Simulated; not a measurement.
# YbS (rocksalt): exact exchange against the cheap answer, part 3 of 4

Aim: see how the gap and pressure of YbS (rocksalt) move with the amount and range of exact exchange, and what each run costs.

DFT at several levels, plane waves, PAW. Earlier steps stand in the parts before.

**4. HSE06 form (screening 0.1 Å⁻¹)**

Contents of input.yaml:

```yaml
crystal:
  lattice:
    - [0.0, 2.838498843, 2.838498843]
    - [2.838498843, 0.0, 2.838498843]
    - [2.838498843, 2.838498843, 0.0]
  atoms:
    - { symbol: Yb, position: [0.5, 0.5, 0.5] }
    - { symbol: S, position: [0.0, 0.0, 0.0] }
basis:
  ecutwfc: 420
  ecutrho_ratio: 4
kpoints:
  mp_grid: { grid: [6, 6, 6] }
hamiltonian:
  xc: { preset: hse06, exx: { coeff: 0.25, omega: 0.1 } }
scf:
  occupations: { method: gaussian, width: 0.05 }
  n_extra_bands: 9
output:
  forces: true
  stress: true
  eigenvalues: true
  populations: true
  hubbard: { sites: [{ species: Yb, l: f }] }
  dos: { projected: true, de: 0.02 }
```

Started as:

```console
$ dft run input.yaml --threads 4 --pin off --max-ram 6144MiB --backend cpu --events-out ev --progress --plain --runs-dir out
```

Standard output:

```text
Warning: output.stress: scf.convergence.dr2_threshold = 1e-7 eV (the SCF's general default) is looser than the 2e-10 eV advised for a printed stress (1e-10 eV for each atom of the cell: 2). What an SCF threshold leaves in a stress goes as its square root, and in the free energy as the threshold itself, and one threshold admits the most on a small cell: of the crystals measured, under no hybrid functional and no lock of the moments, on runs that ended without the residual-converged pass, on stresses that held no estimate of that error, the worst erred by over 100 MPa in a component at 1e-7 eV an atom and by under 5 at 1e-10. Set scf.convergence.dr2_threshold to 2e-10 eV or tighter. The threshold is an SCF's pass mark: one that does not reach it within its budget of iterations ends unconverged, or closes short of it on a stop that the run arms, and scf.convergence.dr2_threshold's page says what that costs each kind of run
Warning: output.stress: scf.exx.energy_threshold = 1e-6 eV is looser than the 2e-8 eV advised for a stress under a hybrid functional (1e-8 eV for each atom of the cell: 2). Every SCF of the exchange loop can meet its threshold on dr2 while the loop round them stops early: no threshold on dr2 bounds what that leaves in the stress. Set scf.exx.energy_threshold to 2e-8 eV or tighter. The threshold is the loop's pass mark: a loop that does not reach it within its budget of cycles ends unconverged, and scf.exx.energy_threshold's page has the law
Warning: RAYON_NUM_THREADS=4 ignored (pool sized by the plan → 4); use --threads N
Yb: projections on atomic orbitals take those of the free atom [Kr 4d10] 4f14 5s2 5p6 5d0 6s2, of charge +0.00 (hamiltonian.pseudopotentials.projection_atoms); the dataset's partial waves leave at most 1.5e-4 of an orbital's norm unspanned inside its sphere
scf.n_extra_bands = 9 over 15 filled bands (N_el = 30.0): the run solves 24 bands
exact exchange: scf.exx.singularity resolves to wigner_seitz, which cuts the screened interaction at the faces of the exchange supercell's Wigner-Seitz cell, so that each pair interacts once, at the shortest of its separations (the periodic images that this leaves out come, for a point-like exchange hole, to about 0.001 eV on a filled level). The cut falls within the interaction's reach, and what an exchange supercell this small leaves in the energy, the band gaps and, where it is computed, the pressure is not bounded here. The exchange supercell (the smallest cell that an SCF of this deck is solved on times the 6×6×6 mesh of the exchange sum) has its nearest image at L = 24.09 Å, 2.41 times the interaction's range 1/ω = 10.00 Å. A denser mesh of the exchange sum (kpoints.mp_grid; where a k-mesh is refused, the cell repeated along its short axes), shrinks what is left. The k-mesh (kpoints.mp_grid) can leave an error of its own, as it does under a semilocal functional: two runs of this structure under PBE, one on that k-mesh and one on a denser one or on the cell repeated (per cell), show about how large it is in the energy; in a metal the hybrid's can be larger than they show. Converge the k-mesh under the hybrid itself. See scf.exx.q_mesh
Engine: dft, aarch64-unknown-linux-gnu
Pseudopotentials: kind: paw
Pseudopotential: Yb, paw, valence charge 24, recommended cutoff 420 eV (normal), Yb.paw
Pseudopotential: S, paw, valence charge 6, recommended cutoff 420 eV (normal), S.paw
Functional definition: unnamed
  parameter a_1 = 0.25
  parameter omega_1 = 0.1/angstrom
  exchange = pbe_x + (-a_1)*pbe_x_sr(omega_1) + a_1*exact_x_sr(omega_1)
  correlation = pbe_c
Crystal: 2 atoms, lattice volume = 45.740 Å³
Basis set: ecut = 420 eV, 893 PW (Γ), exchange–correlation on 54×54×54 points (8 copies of the dense FFT grid, shifted against one another)
Bands: 24, of which v1, the nominal top of the filled ones, is band 15 counted from 1 (14 counted from 0)
Symmetry: 48 space group operations
Space group: Fm-3m (ITA 225), of the structure as read, at distance tolerance 3.6e-5 Å
k-points: 16 of 216
Non-local potential: Yb, projectors of the file, l = 0: 3, l = 1: 2, l = 2: 2, l = 3: 3
Non-local potential: S, projectors of the file, l = 0: 2, l = 1: 2, l = 2: 2
PAW form: soft (Blöchl's): semilocal exchange-correlation on the pseudo side does not see the compensation charge
PAW frozen core: Yb, regenerated for the run's functional, and the local potential with it (the file was generated under x = pbe(κ = 0.804, μ = 0.2195149727645171), c = pbe(β = 0.06672455060314922))
PAW frozen core: S, regenerated for the run's functional, and the local potential with it (the file was generated under x = pbe(κ = 0.804, μ = 0.2195149727645171), c = pbe(β = 0.06672455060314922))
PAW one-centre angular grid: Yb, 590 points (default); XC on 64 Gauss nodes
PAW one-centre angular grid: S, 110 points (default); XC on 64 Gauss nodes
Initial density: superposition of atomic densities (neutral atoms: chi_scale 0, normalization atom), corrected by the library's trained network
Initial wavefunctions: pseudopotential atomic-orbital guess
Functional: x = pbe(κ = 0.804, μ = 0.2195149727645171), c = pbe(β = 0.06672455060314922), warm-up for x = pbe(κ = 0.804, μ = 0.2195149727645171) + 0.25 (exact − pbe) at short range (hse, ω = 0.1 Å⁻¹), c = pbe(β = 0.06672455060314922)
SCF iter   1: F=—  HF=-14701.317600 eV  |F-HF|=—  |Δ(HF+E_count)|=         —  Δρ=1.27e-2  dr2=6.38e-2  ethr=1.77e-3  ⟨swp⟩=8.7  Hψ=1742  notcnv=0
preconditioner: auto → none  [insulator: Δε(μ)=0.102 eV  Ē_g=13.098 eV  σ=0.050 eV  W_gap=0.82  n_scr=14 (ndim 8)  ℏωp=29.1 eV  f_vac=0.000  D(μ)=0.46/eV (n_scr^D=0)]
iter 2 solved again at ethr=1.21e-5 eV; its pass at ethr=2.13e-4 eV (dr2=3.63e-3 eV) is discarded
SCF iter   2: F=—  HF=-14701.304983 eV  |F-HF|=—  |Δ(HF+E_count)|=   1.26e-2  Δρ=2.18e-3  dr2=2.66e-3  ethr=1.21e-5  ⟨swp⟩=4.4  Hψ=1606  notcnv=0  defer=5
eigensolver tolerance schedule: the retry pair's looser diagonalisation over-reported the residual by 0.36 of it (diagonalisation noise at 0.39 of the residual, at the tolerance the schedule requests for it); recorded, not acted on — ethr = c·dr2/N_el stays at c = 1.0e-1
SCF iter   3: F=—  HF=-14701.303975 eV  |F-HF|=—  |Δ(HF+E_count)|=   1.01e-3  Δρ=6.07e-4  dr2=1.83e-4  ethr=8.87e-6  ⟨swp⟩=2.3  Hψ=649  notcnv=0  defer=3
SCF iter   4: F=—  HF=-14701.303870 eV  |F-HF|=—  |Δ(HF+E_count)|=   1.04e-4  Δρ=9.99e-5  dr2=3.70e-6  ethr=6.09e-7  ⟨swp⟩=3.8  Hψ=778  notcnv=0  defer=3
SCF iter   5: F=—  HF=-14701.303868 eV  |F-HF|=—  |Δ(HF+E_count)|=   2.51e-6  Δρ=3.82e-5  dr2=7.99e-7  ethr=1.23e-8  ⟨swp⟩=4.6  Hψ=1019  notcnv=0  defer=1
SCF iter   6: F=—  HF=-14701.303868 eV  |F-HF|=—  |Δ(HF+E_count)|=   1.04e-7  Δρ=6.16e-6  dr2=2.15e-8  ethr=2.66e-9  ⟨swp⟩=2.1  Hψ=630  notcnv=0  defer=1
SCF iter   7: F=-14701.303868 eV  HF=-14701.303868 eV  |F-HF|=2.33e-10  |Δ(HF+E_count)|=   3.23e-9  Δρ=8.91e-7  dr2=3.32e-10  ethr=7.18e-11  ⟨swp⟩=4.2  Hψ=885  notcnv=0  defer=1
SCF 1 converged in 7 iterations: F = -14701.303868 eV  dr2 = 3.32e-10
Initial density: handed on by an earlier stage of this run
Initial wavefunctions: those handed on with the density
Functional: x = pbe(κ = 0.804, μ = 0.2195149727645171) + 0.25 (exact − pbe) at short range (hse, ω = 0.1 Å⁻¹), c = pbe(β = 0.06672455060314922)
Exchange kernel: α = 0.2500, screened, ω = 0.1000 Å⁻¹, Wigner–Seitz truncation, v(0) = 4035.4094 eV·Å³, q-mesh 6×6×6, nearest image of the exchange supercell L = 24.09 Å, pair-density grid 15×15×15, without the augmentation charges, whose exchange is taken in its separable form by FFT convolution over the k-point mesh (sized by the pseudopotential files, 24×24×24 at the most), smooth part of the exact exchange by density-matrix convolution
Frozen-core exchange: fock
iter 1 solved again at ethr=1.84e-3 eV; its pass at ethr=1.00e-1 eV (dr2=5.53e-1 eV) is discarded
SCF iter   1: F=—  HF=-14701.326822 eV  |F-HF|=—  |Δ(HF+E_count)|=         —  Δρ=4.39e-2  dr2=7.30e-1  ethr=1.84e-3  ⟨swp⟩=3.4  Hψ=1607  notcnv=0
eigensolver tolerance schedule calibrated: the retry pair's looser diagonalisation under-reported the residual by θ = 0.22 (0.13/decade); ethr = c·dr2/N_el runs at the constant in force after the calibration composes with the one it found (an armed cap, an earlier calibration), c = 6.0e-2
preconditioner: auto → none  [insulator: Δε(μ)=2.251 eV  Ē_g=16.431 eV  σ=0.050 eV  W_gap=1.00  n_scr=14 (ndim 8)  ℏωp=29.1 eV  f_vac=0.000  D(μ)=0.00/eV (n_scr^D=0)]
[... 10 lines left out ...]
SCF 2 converged in 10 iterations: F = -14700.949746 eV  dr2 = 6.34e-8
hybrid outer 1: dexx = +5.670e-2 eV, tail = 3.10e-1 eV
Exchange kernel: α = 0.2500, screened, ω = 0.1000 Å⁻¹, Wigner–Seitz truncation, v(0) = 4035.4094 eV·Å³, q-mesh 6×6×6, nearest image of the exchange supercell L = 24.09 Å, pair-density grid 15×15×15, without the augmentation charges, whose exchange is taken in its separable form by FFT convolution over the k-point mesh (sized by the pseudopotential files, 24×24×24 at the most), smooth part of the exact exchange by density-matrix convolution
Frozen-core exchange: fock
[... 1 line left out ...]
preconditioner: auto → none  [insulator: Δε(μ)=1.056 eV  Ē_g=15.308 eV  σ=0.050 eV  W_gap=1.00  n_scr=14 (ndim 8)  ℏωp=29.1 eV  f_vac=0.004  D(μ)=0.00/eV (n_scr^D=0)]
SCF iter   2: F=—  HF=-14700.989426 eV  |F-HF|=—  |Δ(HF+E_count)|=   5.34e-3  Δρ=1.19e-3  dr2=4.94e-4  ethr=2.84e-5  ⟨swp⟩=3.1  Hψ=893  notcnv=0
SCF iter   3: F=-14700.989270 eV  HF=-14700.989339 eV  |F-HF|=6.95e-5  |Δ(HF+E_count)|=   8.70e-5  Δρ=4.95e-4  dr2=1.18e-4  ethr=1.44e-6  ⟨swp⟩=3.1  Hψ=672  notcnv=0
SCF 3 stopped early in 3 iterations: F = -14700.989270 eV  dr2 = 1.18e-4
hybrid outer 2: dexx = +2.001e-4 eV, tail = 3.05e-4 eV, Δε = 1.56e-1 eV (about 4.04e-2 eV left of the loop's levels)
Exchange kernel: α = 0.2500, screened, ω = 0.1000 Å⁻¹, Wigner–Seitz truncation, v(0) = 4035.4094 eV·Å³, q-mesh 6×6×6, nearest image of the exchange supercell L = 24.09 Å, pair-density grid 15×15×15, without the augmentation charges, whose exchange is taken in its separable form by FFT convolution over the k-point mesh (sized by the pseudopotential files, 24×24×24 at the most), smooth part of the exact exchange by density-matrix convolution
Frozen-core exchange: fock
SCF iter   1: F=—  HF=-14700.989538 eV  |F-HF|=—  |Δ(HF+E_count)|=         —  Δρ=4.39e-4  dr2=6.15e-5  ethr=5.09e-6  ⟨swp⟩=3.4  Hψ=813  notcnv=0
preconditioner: auto → none  [insulator: Δε(μ)=1.262 eV  Ē_g=15.428 eV  σ=0.050 eV  W_gap=1.00  n_scr=14 (ndim 8)  ℏωp=29.1 eV  f_vac=0.004  D(μ)=0.00/eV (n_scr^D=0)]
SCF iter   2: F=—  HF=-14700.989509 eV  |F-HF|=—  |Δ(HF+E_count)|=   2.84e-5  Δρ=4.61e-5  dr2=8.76e-7  ethr=2.02e-7  ⟨swp⟩=4.0  Hψ=896  notcnv=0
SCF iter   3: F=—  HF=-14700.989509 eV  |F-HF|=—  |Δ(HF+E_count)|=   2.04e-7  Δρ=1.43e-5  dr2=1.81e-7  ethr=2.48e-9  ⟨swp⟩=3.9  Hψ=770  notcnv=0
SCF iter   4: F=—  HF=-14700.989509 eV  |F-HF|=—  |Δ(HF+E_count)|=  4.58e-10  Δρ=1.01e-6  dr2=1.32e-7  ethr=1.61e-10  ⟨swp⟩=4.1  Hψ=1023  notcnv=0
SCF iter   5: F=—  HF=-14700.989511 eV  |F-HF|=—  |Δ(HF+E_count)|=   2.05e-6  Δρ=1.82e-5  dr2=1.36e-7  ethr=1.00e-12  ⟨swp⟩=5.9  Hψ=1399  notcnv=0
SCF iter   6: F=-14700.989511 eV  HF=-14700.989511 eV  |F-HF|=9.68e-10  |Δ(HF+E_count)|=   6.87e-8  Δρ=1.24e-6  dr2=4.48e-9  ethr=1.00e-12  ⟨swp⟩=5.8  Hψ=1291  notcnv=0
SCF 4 converged in 6 iterations: F = -14700.989511 eV  dr2 = 4.48e-9
  Residual-converged pass: ⟨swp⟩=1.4  Hψ=394  notcnv=0  max |occ|·‖R‖ = 2.4e-6 eV (tolerance 2.4e-6 eV)  dr2=4.48e-9  dr2_onsite=5.97e-10  max |Δocc| = 1.4e-83
hybrid outer 3: dexx = +2.315e-6 eV, tail = 9.56e-8 eV, Δε = 1.94e-2 eV (about 6.83e-4 eV left of the loop's levels)
Exchange kernel: α = 0.2500, screened, ω = 0.1000 Å⁻¹, Wigner–Seitz truncation, v(0) = 4035.4094 eV·Å³, q-mesh 6×6×6, nearest image of the exchange supercell L = 24.09 Å, pair-density grid 15×15×15, without the augmentation charges, whose exchange is taken in its separable form by FFT convolution over the k-point mesh (sized by the pseudopotential files, 24×24×24 at the most), smooth part of the exact exchange by density-matrix convolution
Frozen-core exchange: fock
SCF iter   1: F=—  HF=-14700.989511 eV  |F-HF|=—  |Δ(HF+E_count)|=         —  Δρ=1.88e-6  dr2=1.43e-9  ethr=1.59e-9  ⟨swp⟩=5.9  Hψ=950  notcnv=0
preconditioner: auto → none  [insulator: Δε(μ)=1.276 eV  Ē_g=15.437 eV  σ=0.050 eV  W_gap=1.00  n_scr=14 (ndim 8)  ℏωp=29.1 eV  f_vac=0.004  D(μ)=0.00/eV (n_scr^D=0)]
SCF iter   2: F=-14700.989511 eV  HF=-14700.989511 eV  |F-HF|=1.40e-10  |Δ(HF+E_count)|=  7.89e-10  Δρ=1.15e-6  dr2=3.67e-10  ethr=4.25e-12  ⟨swp⟩=4.9  Hψ=1002  notcnv=0
SCF 5 converged in 2 iterations: F = -14700.989511 eV  dr2 = 3.67e-10
  Residual-converged pass: ⟨swp⟩=2.1  Hψ=570  notcnv=0  max |occ|·‖R‖ = 2.4e-6 eV (tolerance 2.4e-6 eV)  dr2=3.71e-10  dr2_onsite=1.34e-10  max |Δocc| = 1.1e-82
hybrid outer 4: dexx = +1.231e-9 eV, tail = 1.03e-9 eV, Δε = 8.72e-5 eV (about 1.82e-5 eV left of the loop's levels), ΔF = 4.84e-29 eV/Å (tail 2.47e-29)
hybrid SCF converged: 4 outer / 21 inner (+7 warm-up), last move |dexx| = 1.23e-9 eV, tail = 1.03e-9 eV
Stability not checked: this state was not tested for a lower state beside it, because the functional holds exact exchange (a hybrid, or Hartree-Fock), whose exchange loop this test does not read (fock_operator; see scf.lower_state_search)
Free energy (F): -14700.989511 eV
Frozen-core exchange: fock
Harris-Foulkes:  -14700.989511 eV  (|F-HF|=1.40e-10)
Internal energy: -14700.989511 eV  (E = F + TS)
E sigma→0 (E₀):  -14700.989511 eV
Fermi energy:    11.348076 eV
--- Per-component energies (eV) ---
  E_band       = 15.710495
  E_kinetic    = 457.278681
  E_local      = -6373.248183  (includes V_loc(G=0)·N_el)
  E_nonlocal   = 583.005155
  E_hartree    = 2801.577222
  E_xc         = -204.347552
  E_vxc        = -227.660904  (∫ρ·V_xc dr)
  E_exx        = -115.949919  (= α·E_x^exact, valence–valence)
  E_paw        = -7894.343845  (= ΣΔE_a)
  E_vpaw       = 205.082336  (= ΣTr[D̂ρ^β])
  E_aug_tail   = 0.000005  (compensation charges beyond the density's cutoff)
  E_ewald      = -3956.643032
  E_core_change = 1.681957  (= ΣΔE_core)
  E_smearing   = -0.000000  (= −TS)
  E_closure    = 0.000000  (closes the sum)
  Σ components = -14700.989511   (vs F -14700.989511, Δ=0.00e0)
--- Forces (eV/Å), atoms counted from 1 ---
  atom   1  Yb     0.00000000     0.00000000    -0.00000000
  atom   2  S      0.00000000    -0.00000000     0.00000000
  max |Σ_I F_I| component: 7.33e-29 eV/Å
--- Stress (GPa, compression-positive) ---
        1.010288       0.000000      -0.000000
        0.000000       1.010288       0.000000
       -0.000000       0.000000       1.010288
  P = ⅓ Tr σ = 1.0103 GPa (10.103 kbar)
--- Band table (eV; the first three rows and the last of 16) ---
  k-point 0: bands = ["-41.7877", "-13.0313", "-13.0313", "-13.0313", "-4.1613", "8.2195", "8.2195", "8.2195", "10.1756", "10.2939", "10.2939", "10.2939", "10.7101", "10.7101", "10.7101", "13.7269", "14.4893", "14.4893", "14.4893", "15.5522", "15.5522", "20.7532", "27.2433", "27.2433"]
  k-point 1: bands = ["-41.7858", "-13.1112", "-13.0362", "-13.0362", "-3.8897", "7.1677", "7.9091", "7.9091", "10.1828", "10.2651", "10.2651", "10.2939", "10.4591", "10.5112", "10.5112", "14.3116", "15.0749", "15.0749", "15.4106", "16.5535", "16.5535", "22.1017", "24.5044", "25.5124"]
  k-point 2: bands = ["-41.7819", "-13.2636", "-13.0459", "-13.0459", "-3.3024", "5.5244", "7.3464", "7.3464", "10.1870", "10.2158", "10.2158", "10.2941", "10.3109", "10.3208", "10.3208", "14.8063", "16.5583", "16.5583", "17.4609", "18.7547", "18.7547", "21.5902", "22.6082", "22.6082"]
  k-point 15: bands = ["-41.7774", "-13.2200", "-13.1527", "-13.1327", "-3.2643", "6.4611", "6.8176", "7.0852", "10.2137", "10.2410", "10.2439", "10.2681", "10.2715", "10.2807", "10.3642", "13.7471", "16.3137", "17.0176", "18.4242", "19.4530", "19.5017", "21.8464", "23.5874", "23.6210"]
--- Löwdin populations: 2 sites ---
  site symbol       q [e]
     0     Yb     23.7462
     1      S      6.2187
  spilling = 0.001171 (of n_electrons = 30.000000)
--- Occupation matrices: 1 shell (Löwdin-built; ε = 2.00e-2, provisional) ---
  Yb0 f_4F: site group Oh (m-3m)
  Yb0 f_4F -      Tr n = 6.9810  λ = 0.996 0.996 0.996 0.998 0.998 0.998 0.998  [7× z3 0.14 (T1u 0.43) T1u(0.43)]
  Tr n, λ and their labels are of the run-group-symmetrised matrices; stabiliser: 96 of 96 elements of G0×{1,Θ} (closed), max defect 5.5e-15 at τ = 4.2e-3
```

It took 28 s on 4 threads of Arm Neoverse N1, shared host; peak memory 1.4 GiB.

This gives: volume 22.870 Å³/atom, pressure 1.01 GPa, mesh gap 1.28 eV.

States per cell in windows of 1 eV (zero at the valence-band top), total and by projection:

```
from  to  total  Yb 4f  S 3p  Yb 5d
  -7  -6   0.00   0.00  0.00   0.00
  -6  -5   0.66   0.00  0.42   0.16
  -5  -4   1.25   0.01  0.90   0.19
  -4  -3   3.74   0.12  2.95   0.58
  -3  -2   0.34   0.04  0.27   0.03
  -2  -1   0.00   0.00  0.00   0.00
  -1   0  14.00  13.78  0.13   0.08
   0   1   0.00   0.00  0.00   0.00
   1   2   0.04   0.00  0.00   0.04
   2   3   0.33   0.01  0.02   0.29
   3   4   0.88   0.01  0.07   0.65
   4   5   1.16   0.01  0.07   0.76
```

The projection uses the shells of the potentials' files: it has no valence p orbitals on Yb, so such weight is missing from the shares.

(Continued in part 4 of 4.)
